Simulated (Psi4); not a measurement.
**InHF2 (SMILES [F][InH][F]) at PBE0/def2-TZVP (core potential)**

Aim: the energy change on altering one bond length of InHF2 at PBE0/def2-TZVP (core potential), from 2 runs. 

Program for the calculation: Psi4 1.11.

2 further runs of the same task are left out: 2 set aside as unsound or not needed. Runs told in other sessions of the task aren't counted.

**1. Starting point**

InHF2 has 4 atoms, charge 0, and is taken as a singlet. SMILES: `[F][InH][F]`. The coordinates come from a PBE0-D4/def2-TZVP relaxation.

Bond lengths: F1–In2 1.935 Å, In2–F3 1.935 Å, In2–H4 1.681 Å. Angles: F1–In2–F3 106.8°, F1–In2–H4 126.6°, F3–In2–H4 126.6°.

**2. Energy and forces at PBE0/def2-TZVP (core potential)**

f2hin.inp

```
memory 2200 MB

molecule mol {
  0 1
  F
  In 1 1.934534
  F 2 1.934562 1 106.8052
  H 2 1.681323 1 126.59953 3 179.99452
  symmetry c1
  no_reorient
  no_com
}

set {
  puream true
  e_convergence 1e-09
  d_convergence 1e-08
  scf_type pk
  dft_radial_points 99
  dft_spherical_points 590
}

e, wfn = gradient('pbe0/def2-TZVP', return_wfn=True)
oeprop(wfn, 'LOWDIN_CHARGES', 'MULLIKEN_CHARGES', 'MAYER_INDICES', title='PBE0')
print_variables()
```

On the command line:

```bash
$ psi4 -n 1 f2hin.inp f2hin.out
```

f2hin.out:

```text
[...]
    !!!  WARNING: ECP capability is in beta. Please check occupations closely.  !!!
[...]
  Running in c1 symmetry.
[...]
  Nuclear repulsion =  126.753632002303263
[...]
  Multiplicity = 1
[...]
  Nalpha       = 20
  Nbeta        = 20
[...]
    Number of basis functions: 118
[...]
   @RKS iter   1:  -390.14394872813074   -1.20676e+00   6.96022e-03 ADIIS/DIIS
[...]
   @RKS iter  11:  -390.36838438892607   -6.36646e-12   4.83859e-09 DIIS
[...]
    Orbital Energies [Eh]
    ---------------------
    Doubly Occupied:
       1A    -24.713067     2A    -24.713059     3A     -4.756452
       4A     -3.159843     5A     -3.147111     6A     -3.146729
       7A     -1.146302     8A     -1.145074     9A     -0.829735
      10A     -0.825643    11A     -0.824767    12A     -0.820191
      13A     -0.811531    14A     -0.483930    15A     -0.410415
      16A     -0.408645    17A     -0.397433    18A     -0.385631
      19A     -0.380166    20A     -0.365851
[...]
  @RKS Final Energy:  -390.36838438892607
   => Energetics <=
    Nuclear Repulsion Energy =            126.7536320023032630
    One-Electron Energy =                -868.1460812014184967
    Two-Electron Energy =                 379.8569149304613575
    DFT Exchange-Correlation Energy =     -28.8328501202721377
    Empirical Dispersion Energy =           0.0000000000000000
    VV10 Nonlocal Energy =                  0.0000000000000000
    Total Energy =                       -390.3683843889260743
[...]
 Multipole Moments:
 ------------------------------------------------------------------------------------
     Multipole            Electronic (a.u.)      Nuclear  (a.u.)        Total (a.u.)
 ------------------------------------------------------------------------------------
 L = 1.  Multiply by 2.5417464519 to convert [e a0] to [Debye]
 Dipole X            :         -0.0002328            0.0001801           -0.0000528
 Dipole Y            :         13.4523645          -12.3344551            1.1179094
 Dipole Z            :          9.9892426           -9.1591828            0.8300597
 Magnitude           :                                                    1.3923794
[...]
  -Total Gradient:
     Atom            X                  Y                   Z
    ------   -----------------  -----------------  -----------------
       1        0.000001033148     0.000084397715    -0.000048193630
       2       -0.000003380659    -0.000070950441    -0.000063590891
       3        0.000001033099    -0.000031212816     0.000098045210
       4        0.000001374256    -0.000029284008    -0.000021234647
[...]
  Mulliken Charges: (a.u.)
   Center  Symbol    Alpha    Beta     Spin     Total
       1     F     4.73837  4.73837  0.00000 -0.47675
       2    IN    10.01952 10.01952  0.00000  0.96097
       3     F     4.73838  4.73838  0.00000 -0.47676
       4     H     0.50373  0.50373  0.00000 -0.00746
   Total alpha = 20.00000, Total beta = 20.00000, Total charge = -0.00000
  Lowdin Charges: (a.u.)
   Center  Symbol    Alpha    Beta     Spin     Total
       1     F     4.62804  4.62804  0.00000 -0.25608
       2    IN    10.21164 10.21164  0.00000  0.57672
[...]
```

Wall time 32 s (1 thread of AMD EPYC 7R43 (Zen 3), shared host); peak memory 0.68 GiB.

**3. The distorted shape, same level**

f2hin.inp

```
memory 2200 MB

molecule {
  0 1
  F     -1.855103    -1.361613     0.689908
  In    -0.117003    -0.579013     0.359808
  F      1.179997    -1.697513     1.259408
  H      0.365400     1.499400    -0.984800
  symmetry c1
}

set globals {
  puream true
  e_convergence 1e-09
  d_convergence 1e-08
  scf_type pk
  dft_radial_points 99
  dft_spherical_points 590
}

gradient('pbe0/def2-TZVP')
print_variables()
```

On the command line:

```bash
$ psi4 -i f2hin.inp -o f2hin.out -n 1
```

f2hin.out:

```text
[...]
    !!!  WARNING: ECP capability is in beta. Please check occupations closely.  !!!
[...]
  Running in c1 symmetry.
[...]
  Nuclear repulsion =  123.990779919776813
[...]
  Multiplicity = 1
[...]
  Nalpha       = 20
  Nbeta        = 20
[...]
    Number of basis functions: 118
[...]
   @RKS iter   1:  -389.94124859767214   -1.04978e+00   7.66661e-03 DIIS/ADIIS
[...]
   @RKS iter  12:  -390.29912586774338   -2.13504e-10   8.20547e-09 DIIS
[...]
    Orbital Energies [Eh]
    ---------------------
    Doubly Occupied:
       1A    -24.727091     2A    -24.727083     3A     -4.769071
       4A     -3.171903     5A     -3.160102     6A     -3.159862
       7A     -1.158423     8A     -1.157285     9A     -0.838093
      10A     -0.837905    11A     -0.836510    12A     -0.828239
      13A     -0.824028    14A     -0.481055    15A     -0.419406
      16A     -0.408764    17A     -0.405907    18A     -0.397298
      19A     -0.391937    20A     -0.323325
[...]
  @RKS Final Energy:  -390.29912586774338
   => Energetics <=
    Nuclear Repulsion Energy =            123.9907799197768128
    One-Electron Energy =                -862.2316481499981364
    Two-Electron Energy =                 376.6956370952790394
    DFT Exchange-Correlation Energy =     -28.7538947328011432
    Empirical Dispersion Energy =           0.0000000000000000
    VV10 Nonlocal Energy =                  0.0000000000000000
    Total Energy =                       -390.2991258677433848
[...]
 Multipole Moments:
 ------------------------------------------------------------------------------------
     Multipole            Electronic (a.u.)      Nuclear  (a.u.)        Total (a.u.)
 ------------------------------------------------------------------------------------
 L = 1.  Multiply by 2.5417464519 to convert [e a0] to [Debye]
 Dipole X            :          2.9189425           -2.7134274            0.2055151
 Dipole Y            :         12.5816871          -11.6955947            0.8860924
 Dipole Z            :         -8.1379224            7.5648316           -0.5730909
 Magnitude           :                                                    1.0750950
[...]
  -Total Gradient:
     Atom            X                  Y                   Z
    ------   -----------------  -----------------  -----------------
       1        0.000732458366    -0.002615474471     0.001842508946
       2       -0.008746044207    -0.037637691952     0.024350885203
       3       -0.001871076800    -0.002332563388     0.001357504975
       4        0.009873323842     0.042536866531    -0.027519422460
[...]
```

Run time: 32 s. Hardware: 1 thread of AMD EPYC 7R43 (Zen 3), shared host; peak memory 0.68 GiB.

**4. Outcome**

At PBE0/def2-TZVP (core potential):

| quantity | value |
| --- | --- |
| first shape: total energy | -390.36838 Eh |
| first shape: dipole moment | 3.54 D |
| first shape: HOMO energy | -9.96 eV |
| first shape: LUMO energy | -1.86 eV |
| first shape: HOMO–LUMO gap | 8.10 eV |
| first shape: largest force on an atom | 0.005 eV/Å |
| distorted shape: total energy | -390.29913 Eh |
| distorted shape: dipole moment | 2.73 D |
| distorted shape: HOMO energy | -8.80 eV |
| distorted shape: LUMO energy | -4.05 eV |
| distorted shape: HOMO–LUMO gap | 4.75 eV |
| distorted shape: largest force on an atom | 2.654 eV/Å |
| energy change with the In2–H4 bond stretched from 1.681 to 2.522 Å | 1.885 eV |

**Reading.** With the In2–H4 bond stretched from 1.681 to 2.522 Å the energy rises by 1.88 eV (182 kJ/mol).
